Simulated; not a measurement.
**RPA@PBE/def2-SVP run of CH5FOSi (SMILES CO[SiH2]F)**

Aim: the energy change on altering one bond length of CH5FOSi at RPA@PBE/def2-SVP, from 2 runs. 

The results are computed with an electronic-structure code.

128 further runs of the same task are left out: 128 set aside as unsound or not needed. Runs told in other sessions of the task aren't counted.

## 1. The system as given

CH5FOSi: 9 atoms, total charge 0, spin state singlet. As SMILES, `CO[SiH2]F`. The coordinates come from a PBE0-D4/def2-TZVP relaxation. This is one conformer, not always the lowest.

Bond lengths: C1–O2 1.412 Å, O2–Si3 1.623 Å, Si3–F4 1.598 Å, C1–H5 1.094 Å, C1–H6 1.091 Å, C1–H7 1.096 Å, Si3–H8 1.474 Å, Si3–H9 1.483 Å. Some angles: C1–O2–Si3 125.2°, O2–Si3–F4 111.1°, O2–C1–H5 110.6°, O2–C1–H6 108.3°, O2–C1–H7 111.7°, O2–Si3–H8 106.8°, O2–Si3–H9 110.6°, F4–Si3–H8 108.2°, F4–Si3–H9 105.9°, H5–C1–H6 108.8°.

## 2. The energy at RPA@PBE/def2-SVP

The input, in.yaml:

```yaml
crystal:
  periodic: [false, false, false]
  atoms:
    - {symbol: C, position_ang: [-0.280200, 1.150700, -0.688400]}
    - {symbol: O, position_ang: [-0.743600, -0.064200, -0.138000]}
    - {symbol: Si, position_ang: [0.168900, -1.127700, 0.679900]}
    - {symbol: F, position_ang: [1.202000, -1.865200, -0.290100]}
    - {symbol: H, position_ang: [0.189600, 0.979000, -1.660800]}
    - {symbol: H, position_ang: [-1.135900, 1.813600, -0.823000]}
    - {symbol: H, position_ang: [0.443400, 1.643500, -0.029000]}
    - {symbol: H, position_ang: [-0.748200, -2.141700, 1.231900]}
    - {symbol: H, position_ang: [0.992400, -0.434200, 1.700300]}
basis:
  gaussian:
    orbitals: def2-SVP
accuracy: high
correlation:
  method: rpa
  frozen_orbitals: {C: 1, F: 1, H: 0, O: 1, Si: 5}
hamiltonian:
  xc: {name: PBE}
```

Started as:

```
$ dft run in.yaml --threads 1 --pin off --max-ram 3480MiB --events-out events.jsonl --progress --plain --runs-dir runs
```

What it wrote:

```text
Warning: RAYON_NUM_THREADS=1 ignored (pool sized by the plan → 1); use --threads N
Functional definition: PBE
  name "PBE"
  parameter kappa = 0.804
  parameter beta = 0.06672455060314922
  exchange = pbe_x(kappa = kappa, mu = beta*pi^2/3)
  correlation = pbe_c(beta = beta)
1923 factors; integrals over basis functions are off by at most 3.8e-9 eV
mean field evaluation 1: about -13738.0752 eV, gradient 5.7e1 eV
mean field evaluation 2: about -13738.0728 eV, gradient 5.7e1 eV
mean field evaluation 4: about -13743.9479 eV, gradient 1.8e1 eV
mean field evaluation 8: about -13744.5797 eV, gradient 9.3e-2 eV
mean field evaluation 16: about -13744.5778 eV, gradient 2.7e-6 eV
mean field -13744.57783989 eV, -505.1039192063 hartree, gradient 4.9e-8 eV, S^2 0.000000; 0 other end points of the search recorded, 0 dependent functions left out
8 core orbitals not correlated: weight in the atoms' cores, before any rotation towards them, 1.000 or more for the frozen orbitals, at most 0.000 for the correlated occupied ones
reference -13709.20487240 eV, -503.8039866280 hartree; 13, 13 occupied and 64, 64 virtual orbitals, 1923 factors
Total energy: -13735.64412861 eV, -504.7756113726 hartree
```

It took 11 s on 1 thread of Arm Neoverse V2, shared host; peak memory 0.29 GiB.

## 3. The distorted shape, same level

The input, molecule.yaml:

```yaml
crystal:
  periodic: [false, false, false]
  atoms:
    - {symbol: C, position_ang: [-0.553946, 1.469745, -0.933766]}
    - {symbol: O, position_ang: [-1.017346, 0.254845, -0.383366]}
    - {symbol: Si, position_ang: [0.168900, -1.127700, 0.679900]}
    - {symbol: F, position_ang: [1.202000, -1.865200, -0.290100]}
    - {symbol: H, position_ang: [-0.084146, 1.298045, -1.906166]}
    - {symbol: H, position_ang: [-1.409646, 2.132645, -1.068366]}
    - {symbol: H, position_ang: [0.169654, 1.962545, -0.274366]}
    - {symbol: H, position_ang: [-0.748200, -2.141700, 1.231900]}
    - {symbol: H, position_ang: [0.992400, -0.434200, 1.700300]}
basis:
  gaussian:
    orbitals: def2-SVP
hamiltonian:
  xc: pbe
correlation:
  method: rpa
  frozen_orbitals: {C: 1, F: 1, H: 0, O: 1, Si: 5}
accuracy: high
```

Started as:

```
$ dft run molecule.yaml --threads 1 --pin off --max-ram 3480MiB --events-out events.jsonl --progress --plain --runs-dir runs
```

What it wrote:

```text
Warning: RAYON_NUM_THREADS=1 ignored (pool sized by the plan → 1); use --threads N
[... 6 set-up lines as earlier in the session ...]
1889 factors; integrals over basis functions are off by at most 8.4e-9 eV
mean field evaluation 1: about -13734.9080 eV, gradient 6.1e1 eV
mean field evaluation 2: about -13734.9076 eV, gradient 6.1e1 eV
mean field evaluation 4: about -13738.9237 eV, gradient 4.6e1 eV
mean field evaluation 8: about -13743.0859 eV, gradient 7.3e-1 eV
mean field evaluation 16: about -13743.0852 eV, gradient 8.1e-5 eV
mean field -13743.08524677 eV, -505.0490674210 hartree, gradient 1.4e-8 eV, S^2 0.000000; 0 other end points of the search recorded, 0 dependent functions left out
8 core orbitals not correlated: weight in the atoms' cores, before any rotation towards them, 1.000 or more for the frozen orbitals, at most 0.000 for the correlated occupied ones
reference -13706.94228293 eV, -503.7208379984 hartree; 13, 13 occupied and 64, 64 virtual orbitals, 1889 factors
Total energy: -13734.00001577 eV, -504.7151913401 hartree
```

Run time: 11 s. Hardware: 1 thread of Arm Neoverse V2, shared host; peak memory 0.31 GiB.

## 4. Outcome

Level: RPA@PBE/def2-SVP, 8 core orbitals frozen.

```
                                                          quantity          value
                                         first shape: total energy  -504.77561 Eh
                     first shape: RPA correlation energy (valence)     -971.6 mEh
                                     distorted shape: total energy  -504.71519 Eh
                 distorted shape: RPA correlation energy (valence)     -994.4 mEh
energy change with the O2–Si3 bond stretched from 1.623 to 2.109 Å       1.644 eV
```

**Reading.** With the O2–Si3 bond stretched from 1.623 to 2.109 Å the energy rises by 1.64 eV (159 kJ/mol). The first shape isn't relaxed at this level, so the change isn't measured from a minimum.
